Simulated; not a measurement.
# K: candidate structures, part 3 of 4

Which of 2 starting structures gives the lowest energy for K? Each is relaxed alike.

DFT PBE, scalar-relativistic, plane waves, PAW. Earlier steps stand in the parts before.

### Step 4. Full relaxation (candidate A)

Contents of input.yaml:

```yaml
crystal:
  lattice:
    - [2.5028688401, -7.9805830521, 0.0]
    - [2.5028688401, 7.9805830521, 0.0]
    - [0.0, 0.0, 7.5168561522]
  atoms:
    - { symbol: K, position: [0.1330882719, 0.8669117281, 0.0025564197] }
    - { symbol: K, position: [0.6330882719, 0.3669117281, 0.4974435803] }
    - { symbol: K, position: [0.8669117281, 0.1330882719, 0.9974435803] }
    - { symbol: K, position: [0.3669117281, 0.6330882719, 0.5025564197] }
basis:
  ecutwfc: 420
kpoints:
  mp_grid: { grid: [10, 10, 6] }
hamiltonian:
  xc: pbe
scf:
  occupations: { method: gaussian, width: 0.1 }
output:
  forces: true
  stress: true
  eigenvalues: true
relax:
  adjacent_minimum: "off"
  f_tol: 0.01
  max_steps: 80
  cell: { stress_tol: 0.05 }
```

Output:

```text
Warning: RAYON_NUM_THREADS=1 ignored (pool sized by the plan → 1); use --threads N
Engine: dft, x86_64-unknown-linux-gnu
Pseudopotentials: kind: paw
Pseudopotential: K, paw, valence charge 9, recommended cutoff 420 eV (normal), K.paw
Functional definition: PBE
  parameter kappa = 0.804
  parameter beta = 0.06672455060314922
  exchange = pbe_x(kappa = kappa, mu = beta*pi^2/3)
  correlation = pbe_c(beta = beta)
Crystal: 4 atoms, lattice volume = 300.289 Å³
Basis set: ecut = 420 eV, 5859 PW (Γ), exchange–correlation on 120×120×108 points (8 copies of the dense FFT grid, shifted against one another)
Bands: 22, of which v1, the nominal top of the filled ones, is band 18 counted from 1 (17 counted from 0)
Symmetry: 8 space group operations
Space group: Cmce (ITA 64), of the structure as read, at distance tolerance 6.7e-5 Å
k-points: 124 of 600
Non-local potential: K, projectors of the file, l = 0: 3, l = 1: 2, l = 2: 2
PAW form: soft (Blöchl's): semilocal exchange-correlation on the pseudo side does not see the compensation charge
PAW one-centre angular grid: K, 110 points (default); XC on 64 Gauss nodes
Initial density: superposition of atomic densities (neutral atoms: chi_scale 0, normalization atom), corrected by the library's trained network
Initial wavefunctions: pseudopotential atomic-orbital guess
Functional: x = pbe(κ = 0.804, μ = 0.2195149727645171), c = pbe(β = 0.06672455060314922)
SCF iter   1: F=—  HF=-6151.008601 eV  |F-HF|=—  |Δ(HF+E_count)|=         —  Δρ=9.92e-4  dr2=3.34e-2  ethr=1.77e-3  ⟨swp⟩=6.4  Hψ=14227  notcnv=0
preconditioner: auto → Kerker (q_TF=auto, 1.916 Å⁻¹)  [metal: Δε(μ)=0.002 eV  Ē_g=1.838 eV  σ=0.100 eV  W_gap=0.01  n_scr=44 (ndim 8)  ℏωp=4.3 eV  f_vac=0.000  D(μ)=2.94/eV (n_scr^D=12)]
SCF iter   2: F=—  HF=-6151.006127 eV  |F-HF|=—  |Δ(HF+E_count)|=   2.47e-3  Δρ=6.95e-4  dr2=1.80e-2  ethr=9.27e-5  ⟨swp⟩=1.1  Hψ=3734  notcnv=0
SCF iter   3: F=—  HF=-6151.003417 eV  |F-HF|=—  |Δ(HF+E_count)|=   2.71e-3  Δρ=2.43e-4  dr2=2.01e-3  ethr=4.99e-5  ⟨swp⟩=1.8  Hψ=2916  notcnv=0
SCF iter   4: F=—  HF=-6151.003033 eV  |F-HF|=—  |Δ(HF+E_count)|=   3.84e-4  Δρ=6.13e-5  dr2=1.96e-5  ethr=5.59e-6  ⟨swp⟩=1.8  Hψ=2937  notcnv=0
SCF iter   5: F=—  HF=-6151.003221 eV  |F-HF|=—  |Δ(HF+E_count)|=   1.88e-4  Δρ=1.88e-5  dr2=2.18e-6  ethr=5.44e-8  ⟨swp⟩=2.1  Hψ=4484  notcnv=0
SCF iter   6: F=—  HF=-6151.003221 eV  |F-HF|=—  |Δ(HF+E_count)|=   1.38e-7  Δρ=6.47e-6  dr2=2.46e-7  ethr=6.07e-9  ⟨swp⟩=3.0  Hψ=4510  notcnv=0
SCF iter   7: F=-6151.003221 eV  HF=-6151.003221 eV  |F-HF|=1.49e-8  |Δ(HF+E_count)|=   1.26e-7  Δρ=2.10e-6  dr2=1.96e-8  ethr=2.78e-10  ⟨swp⟩=6.5  Hψ=10429  notcnv=0
SCF 1 converged in 7 iterations: F = -6151.003221 eV  dr2 = 1.96e-8
relax step   1: F+E_penalty+E_count = -6151.00322102 eV  Δ(F+E_penalty+E_count) = +0.000e0 eV  max|allowed force component| = 1.675e-2 eV/Å  Δτ_max = 0.0000 Å  P = +0.035 GPa  Ω = 300.289 Å³  (7 SCF iters, dr2 threshold 1.00e-7 eV, accepted)
Crystal: 4 atoms, lattice volume = 300.694 Å³
Basis set: ecut = 420 eV, 5879 PW (Γ), exchange–correlation on 120×120×108 points (8 copies of the dense FFT grid, shifted against one another)
Initial density: handed on by an earlier stage of this run
Initial wavefunctions: those handed on with the density
iter 1 solved again at ethr=4.05e-7 eV; its pass at ethr=3.10e-3 eV (dr2=1.46e-4 eV) is discarded
SCF iter   1: F=—  HF=-6151.004882 eV  |F-HF|=—  |Δ(HF+E_count)|=         —  Δρ=1.44e-5  dr2=3.25e-6  ethr=4.05e-7  ⟨swp⟩=2.9  Hψ=15239  notcnv=0
preconditioner: auto → Kerker (q_TF=auto, 1.915 Å⁻¹)  [metal: Δε(μ)=0.009 eV  Ē_g=1.831 eV  σ=0.100 eV  W_gap=0.05  n_scr=36 (ndim 8)  ℏωp=4.3 eV  f_vac=0.000  D(μ)=2.94/eV (n_scr^D=12)]
SCF iter   2: F=—  HF=-6151.005054 eV  |F-HF|=—  |Δ(HF+E_count)|=   1.72e-4  Δρ=1.03e-5  dr2=2.02e-6  ethr=9.02e-9  ⟨swp⟩=2.6  Hψ=4797  notcnv=0
SCF iter   3: F=—  HF=-6151.005054 eV  |F-HF|=—  |Δ(HF+E_count)|=   1.21e-8  Δρ=5.35e-6  dr2=6.92e-8  ethr=5.62e-9  ⟨swp⟩=2.0  Hψ=3031  notcnv=0
SCF iter   4: F=-6151.005054 eV  HF=-6151.005054 eV  |F-HF|=7.30e-9  |Δ(HF+E_count)|=   1.36e-8  Δρ=2.17e-6  dr2=9.56e-9  ethr=1.60e-10  ⟨swp⟩=4.8  Hψ=8691  notcnv=0
SCF 2 converged in 4 iterations: F = -6151.005054 eV  dr2 = 9.56e-9
relax step   2: F+E_penalty+E_count = -6151.00505421 eV  Δ(F+E_penalty+E_count) = -1.833e-3 eV  max|allowed force component| = 1.414e-2 eV/Å  Δτ_max = 0.0034 Å  P = +0.029 GPa  Ω = 300.694 Å³  energy of the carried Pulay correction = -8.397e-7 eV  (4 SCF iters, dr2 threshold 5.76e-8 eV, accepted)
Crystal: 4 atoms, lattice volume = 303.950 Å³
Basis set: ecut = 420 eV, 5963 PW (Γ), exchange–correlation on 120×120×108 points (8 copies of the dense FFT grid, shifted against one another)
iter 1 solved again at ethr=2.86e-6 eV; its pass at ethr=3.10e-3 eV (dr2=1.03e-3 eV) is discarded
SCF iter   1: F=—  HF=-6151.014693 eV  |F-HF|=—  |Δ(HF+E_count)|=         —  Δρ=1.98e-4  dr2=1.01e-3  ethr=2.86e-6  ⟨swp⟩=2.9  Hψ=19495  notcnv=0
preconditioner: auto → Kerker (q_TF=auto, 1.912 Å⁻¹)  [metal: Δε(μ)=0.005 eV  Ē_g=1.823 eV  σ=0.100 eV  W_gap=0.03  n_scr=36 (ndim 8)  ℏωp=4.3 eV  f_vac=0.000  D(μ)=3.03/eV (n_scr^D=8)]
SCF iter   2: F=—  HF=-6151.014683 eV  |F-HF|=—  |Δ(HF+E_count)|=   9.98e-6  Δρ=1.50e-4  dr2=6.33e-4  ethr=2.81e-6  ⟨swp⟩=1.0  Hψ=2728  notcnv=0
SCF iter   3: F=—  HF=-6151.014643 eV  |F-HF|=—  |Δ(HF+E_count)|=   4.07e-5  Δρ=6.49e-5  dr2=1.22e-4  ethr=1.76e-6  ⟨swp⟩=1.6  Hψ=2868  notcnv=0
SCF iter   4: F=—  HF=-6151.014622 eV  |F-HF|=—  |Δ(HF+E_count)|=   2.07e-5  Δρ=1.48e-5  dr2=9.41e-7  ethr=3.38e-7  ⟨swp⟩=1.8  Hψ=2930  notcnv=0
SCF iter   5: F=—  HF=-6151.014785 eV  |F-HF|=—  |Δ(HF+E_count)|=   1.63e-4  Δρ=5.58e-6  dr2=1.33e-7  ethr=2.61e-9  ⟨swp⟩=2.0  Hψ=4536  notcnv=0
SCF iter   6: F=-6151.014785 eV  HF=-6151.014785 eV  |F-HF|=1.49e-8  |Δ(HF+E_count)|=   6.10e-8  Δρ=1.56e-6  dr2=1.56e-8  ethr=1.21e-10  ⟨swp⟩=5.6  Hψ=9783  notcnv=0
SCF 3 converged in 6 iterations: F = -6151.014785 eV  dr2 = 1.56e-8
relax step   3: F+E_penalty+E_count = -6151.01478526 eV  Δ(F+E_penalty+E_count) = -9.731e-3 eV  max|allowed force component| = 4.703e-3 eV/Å  Δτ_max = 0.0336 Å  P = -0.017 GPa  Ω = 303.950 Å³  energy of the carried Pulay correction = -7.535e-6 eV  (6 SCF iters, dr2 threshold 4.34e-8 eV, accepted)
Crystal: 4 atoms, lattice volume = 303.484 Å³
Basis set: ecut = 420 eV, 5923 PW (Γ), exchange–correlation on 120×120×108 points (8 copies of the dense FFT grid, shifted against one another)
iter 1 solved again at ethr=4.44e-8 eV; its pass at ethr=3.10e-3 eV (dr2=1.60e-5 eV) is discarded
SCF iter   1: F=—  HF=-6151.015469 eV  |F-HF|=—  |Δ(HF+E_count)|=         —  Δρ=3.35e-5  dr2=1.58e-5  ethr=4.44e-8  ⟨swp⟩=4.6  Hψ=19762  notcnv=0
preconditioner: auto → Kerker (q_TF=auto, 1.912 Å⁻¹)  [metal: Δε(μ)=0.027 eV  Ē_g=1.821 eV  σ=0.100 eV  W_gap=0.15  n_scr=36 (ndim 8)  ℏωp=4.3 eV  f_vac=0.000  D(μ)=3.05/eV (n_scr^D=8)]
SCF iter   2: F=—  HF=-6151.015466 eV  |F-HF|=—  |Δ(HF+E_count)|=   2.20e-6  Δρ=2.39e-5  dr2=9.49e-6  ethr=4.39e-8  ⟨swp⟩=1.0  Hψ=2728  notcnv=0
SCF iter   3: F=—  HF=-6151.015628 eV  |F-HF|=—  |Δ(HF+E_count)|=   1.61e-4  Δρ=6.04e-6  dr2=2.05e-7  ethr=2.64e-8  ⟨swp⟩=2.0  Hψ=3001  notcnv=0
SCF iter   4: F=—  HF=-6151.015628 eV  |F-HF|=—  |Δ(HF+E_count)|=   1.73e-7  Δρ=2.54e-6  dr2=2.20e-8  ethr=5.70e-10  ⟨swp⟩=2.2  Hψ=4507  notcnv=0
SCF iter   5: F=-6151.015628 eV  HF=-6151.015628 eV  |F-HF|=5.36e-10  |Δ(HF+E_count)|=   2.70e-8  Δρ=5.05e-7  dr2=2.61e-9  ethr=3.03e-11  ⟨swp⟩=4.5  Hψ=9495  notcnv=0
SCF 4 converged in 5 iterations: F = -6151.015628 eV  dr2 = 2.61e-9
relax step   4: F+E_penalty+E_count = -6151.01562811 eV  Δ(F+E_penalty+E_count) = -8.428e-4 eV  max|allowed force component| = 1.510e-3 eV/Å  Δτ_max = 0.0060 Å  P = -0.012 GPa  Ω = 303.484 Å³  energy of the carried Pulay correction = -6.581e-6 eV  (5 SCF iters, dr2 threshold 1.09e-8 eV, accepted)
Initial wavefunctions: pseudopotential atomic-orbital guess (no wavefunctions were taken with the density)
iter 1 solved again at ethr=2.67e-8 eV; its pass at ethr=3.10e-3 eV (dr2=9.61e-6 eV) is discarded
SCF iter   1: F=—  HF=-6151.015561 eV  |F-HF|=—  |Δ(HF+E_count)|=         —  Δρ=9.63e-6  dr2=2.68e-8  ethr=2.67e-8  ⟨swp⟩=4.5  Hψ=22735  notcnv=0
SCF iter   2: F=—  HF=-6151.015640 eV  |F-HF|=—  |Δ(HF+E_count)|=   7.88e-5  Δρ=4.88e-6  dr2=7.57e-9  ethr=7.46e-11  ⟨swp⟩=2.5  Hψ=5029  notcnv=0
SCF iter   3: F=—  HF=-6151.015641 eV  |F-HF|=—  |Δ(HF+E_count)|=   6.30e-7  Δρ=2.47e-7  dr2=4.03e-10  ethr=2.10e-11  ⟨swp⟩=2.0  Hψ=4513  notcnv=0
SCF iter   4: F=—  HF=-6151.015641 eV  |F-HF|=—  |Δ(HF+E_count)|=  1.06e-10  Δρ=1.24e-7  dr2=7.30e-11  ethr=1.12e-12  ⟨swp⟩=2.0  Hψ=2991  notcnv=0
SCF iter   5: F=-6151.015641 eV  HF=-6151.015641 eV  |F-HF|=4.55e-12  |Δ(HF+E_count)|=  7.09e-11  Δρ=4.44e-8  dr2=4.93e-12  ethr=1.00e-12  ⟨swp⟩=4.6  Hψ=8695  notcnv=0
SCF 5 converged in 5 iterations: F = -6151.015641 eV  dr2 = 4.93e-12
relax step   5: F+E_penalty+E_count = -6151.01564068 eV  Δ(F+E_penalty+E_count) = -1.257e-5 eV  max|allowed force component| = 1.502e-3 eV/Å  Δτ_max = 0.0000 Å  P = -0.012 GPa  Ω = 303.484 Å³  stress off target by 1.58e-2 GPa  SCF on the basis re-selected at this cell (its energy is not comparable with the rows above)  (5 SCF iters)
basis re-selected at this cell: Δ(F+E_penalty+E_count) = -1.257e-5 eV, ΔP = +0.000 GPa vs the last step (what re-selecting the basis moved, of the pressure what is left beyond the Pulay correction that the steps carried, after the strain that the cell walked since its last selection, with what the two solves' SCF thresholds leave and, on support functions, any second-order correction that the steps lacked; it is no measure of the basis error at this ecutwfc). This SCF's stress stands 1.58e-2 GPa from its target on what of the cell is left free (relax.cell.stress_tol is 5.00e-2 GPa) and its largest allowed force component is 1.50e-3 eV/Å (relax.f_tol is 1.00e-2 eV/Å): within both
SCF converged after 5 iterations
Free energy (F): -6151.015641 eV
Harris-Foulkes:  -6151.015641 eV  (|F-HF|=4.55e-12)
Internal energy: -6151.000398 eV  (E = F + TS)
E sigma→0 (E₀):  -6151.008019 eV
Entropy (-TS):   -0.015243 eV (-3.811 meV/atom)
Fermi energy:    1.645609 eV
--- Per-component energies (eV) ---
  E_band       = -577.626932
  E_kinetic    = 1008.650853
  E_local      = -3068.061229  (includes V_loc(G=0)·N_el)
  E_nonlocal   = 51.761403
  E_hartree    = 1098.823231
  E_xc         = -534.941896
  E_vxc        = -652.039635  (∫ρ·V_xc dr)
  E_paw        = -3127.390527  (= ΣΔE_a)
  E_vpaw       = -115.584754  (= ΣTr[D̂ρ^β])
  E_aug_tail   = -0.000013  (compensation charges beyond the density's cutoff)
  E_ewald      = -1579.842219
  E_smearing   = -0.015243  (= −TS)
  E_closure    = -0.000000  (closes the sum)
  Σ components = -6151.015641   (vs F -6151.015641, Δ=0.00e0)
--- Forces (eV/Å), atoms counted from 1 ---
  atom   1  K      0.00000000     0.00150238     0.00050252
  atom   2  K      0.00000000     0.00150238    -0.00050252
  atom   3  K      0.00000000    -0.00150238    -0.00050252
  atom   4  K      0.00000000    -0.00150238     0.00050252
  max |Σ_I F_I| component: 8.67e-19 eV/Å
--- Stress (GPa, compression-positive) ---
       -0.015807       0.000000       0.000000
        0.000000      -0.009428      -0.000000
        0.000000      -0.000000      -0.010783
  P = ⅓ Tr σ = -0.0120 GPa (-0.120 kbar)
--- Band table (eV; the first three rows and the last of 124) ---
  k-point 0: bands = ["-30.5488", "-30.5449", "-30.5445", "-30.5409", "-14.0760", "-14.0663", "-14.0625", "-14.0530", "-14.0225", "-14.0164", "-14.0034", "-13.9977", "-13.9972", "-13.9965", "-13.9916", "-13.9911", "-0.4727", "1.7568", "1.9705", "1.9746", "2.1689", "3.0779"]
  k-point 1: bands = ["-30.5485", "-30.5451", "-30.5443", "-30.5412", "-14.0751", "-14.0637", "-14.0615", "-14.0490", "-14.0213", "-14.0152", "-14.0047", "-14.0019", "-13.9990", "-13.9966", "-13.9953", "-13.9914", "-0.3930", "1.3576", "1.8425", "2.0168", "2.8180", "2.9341"]
  k-point 2: bands = ["-30.5478", "-30.5458", "-30.5436", "-30.5418", "-14.0727", "-14.0660", "-14.0491", "-14.0378", "-14.0178", "-14.0146", "-14.0118", "-14.0082", "-14.0072", "-14.0024", "-13.9950", "-13.9924", "-0.1573", "0.7374", "2.0934", "2.1430", "2.6234", "2.9761"]
  k-point 123: bands = ["-30.5449", "-30.5449", "-30.5447", "-30.5447", "-14.0365", "-14.0365", "-14.0300", "-14.0300", "-14.0265", "-14.0265", "-14.0250", "-14.0250", "-14.0169", "-14.0169", "-14.0031", "-14.0031", "0.7510", "0.7510", "0.9001", "0.9001", "4.1174", "4.1174"]
--- Relaxed structure (4 steps of the walk, 4 accepted, 1 SCFs on fresh bases) ---
  F+E_penalty+E_count = -6151.01564068 eV   max|allowed force component| = 1.502e-3 eV/Å   (the final SCF, on the basis selected at the relaxed cell)
  cell:  # Å, volume = 303.4837 Å³
    - [2.3942430144558267, -8.162624571257162, 0.0]
    - [2.3942430144558267, 8.162624571257162, 0.0]
    - [0.0, 0.0, 7.764389777643943]
  atoms:
    - { symbol: K, position: [0.13161962304909175, 0.8683803769509082, -7.587142545530896e-5] }
    - { symbol: K, position: [0.6316196230490917, 0.3683803769509083, 0.5000758714254554] }
    - { symbol: K, position: [0.8683803769509082, 0.13161962304909175, 1.0000758714254554] }
    - { symbol: K, position: [0.3683803769509083, 0.6316196230490917, 0.4999241285745447] }
```

It took 90 s on 1 thread of an x86-64 CPU, shared host; peak memory 0.97 GiB.

Step by step:

```csv
step,E - E(step 1) (eV/cell),largest force component (eV/Å),pressure (GPa),volume (Å³)
1,0.0000,0.0168,0.04,300.29
2,-0.0018,0.0141,0.03,300.69
3,-0.0116,0.0047,-0.02,303.95
4,-0.0124,0.0015,-0.01,303.48
5,-0.0124,0.0015,-0.01,303.48
```

Step 1 is the start. Step 5 repeats the geometry before it on a plane-wave basis chosen anew for that cell, so its energy need not be comparable with the rows above.

Lengths and angles in the start's conventional setting:

|  | before | after | change |
| --- | --- | --- | --- |
| a (Å) | 5.006 | 4.788 | -4.3 % |
| b (Å) | 15.961 | 16.325 | +2.3 % |
| c (Å) | 7.517 | 7.764 | +3.3 % |
| volume (Å³/atom) | 75.07 | 75.87 | +1.1 % |
| shortest distance (Å) | 4.249 | 4.297 | +1.1 % |
| space group (0.01 Å) | Cmce | Fmmm | changed |

Forces and stress were held to the start's 8 operations: a distortion of lower symmetry was not tested.

### Step 5. Candidate B: alpha-gallium type (Cmce, No. 64)

Symmetry: Cmce, No. 64, orthorhombic system. Conventional cell: a = 7.244 Å, b = 12.277 Å, c = 7.253 Å, α = 90.00°, β = 90.00°, γ = 90.00°. Around K (site symmetry m) lie 7 K at 3.91 to 4.49 Å.

```
CELL_PARAMETERS angstrom
3.62185 -6.13837 0.00000
3.62185 6.13837 0.00000
0.00000 0.00000 7.25334
ATOMIC_POSITIONS crystal
K 0.15250 0.84750 0.07850
K 0.65250 0.34750 0.42150
K 0.84750 0.15250 0.92150
K 0.34750 0.65250 0.57850
```

### Step 6. Quick check of gap, pressure and forces (candidate B)

Contents of input.yaml:

```yaml
crystal:
  lattice:
    - [3.6218532898, -6.1383696611, 0.0]
    - [3.6218532898, 6.1383696611, 0.0]
    - [0.0, 0.0, 7.2533419444]
  atoms:
    - { symbol: K, position: [0.1525, 0.8475, 0.0785] }
    - { symbol: K, position: [0.6525, 0.3475, 0.4215] }
    - { symbol: K, position: [0.8475, 0.1525, 0.9215] }
    - { symbol: K, position: [0.3475, 0.6525, 0.5785] }
basis:
  ecutwfc: 420
kpoints:
  mp_grid: { grid: [4, 4, 4] }
hamiltonian:
  xc: pbe
scf:
  occupations: { method: gaussian, width: 0.1 }
  lower_state_search: "off"
output:
  forces: true
  stress: true
  eigenvalues: true
```

Output, shortened:

```text
Warning: RAYON_NUM_THREADS=1 ignored (pool sized by the plan → 1); use --threads N
[...]
[... 3 set-up lines as earlier in the session ...]
[...]
Crystal: 4 atoms, lattice volume = 322.517 Å³
Basis set: ecut = 420 eV, 6233 PW (Γ), exchange–correlation on 96×96×100 points (8 copies of the dense FFT grid, shifted against one another)
[...]
  atom   1  K     -0.00000000    -0.03116755    -0.00877668
  atom   2  K     -0.00000000    -0.03116755     0.00877668
  atom   3  K     -0.00000000     0.03116755     0.00877668
  atom   4  K     -0.00000000     0.03116755    -0.00877668
[...]
--- Stress (GPa, compression-positive) ---
        0.159226       0.000000       0.000000
        0.000000       0.395074       0.000000
        0.000000       0.000000       0.135491
  P = ⅓ Tr σ = 0.2299 GPa (2.299 kbar)
--- Band table (eV; the first three rows and the last of 21) ---
[... band rows left out ...]
[...]
```

It took 3.6 s on 1 thread of an x86-64 CPU, shared host; peak memory 0.5 GiB.

The probe gives pressure 0.2 GPa, largest force 0.03 eV/Å, gap on this mesh none (metal). By this gap the next run takes a mesh of 8×8×6.

[end of part 3 of 4]
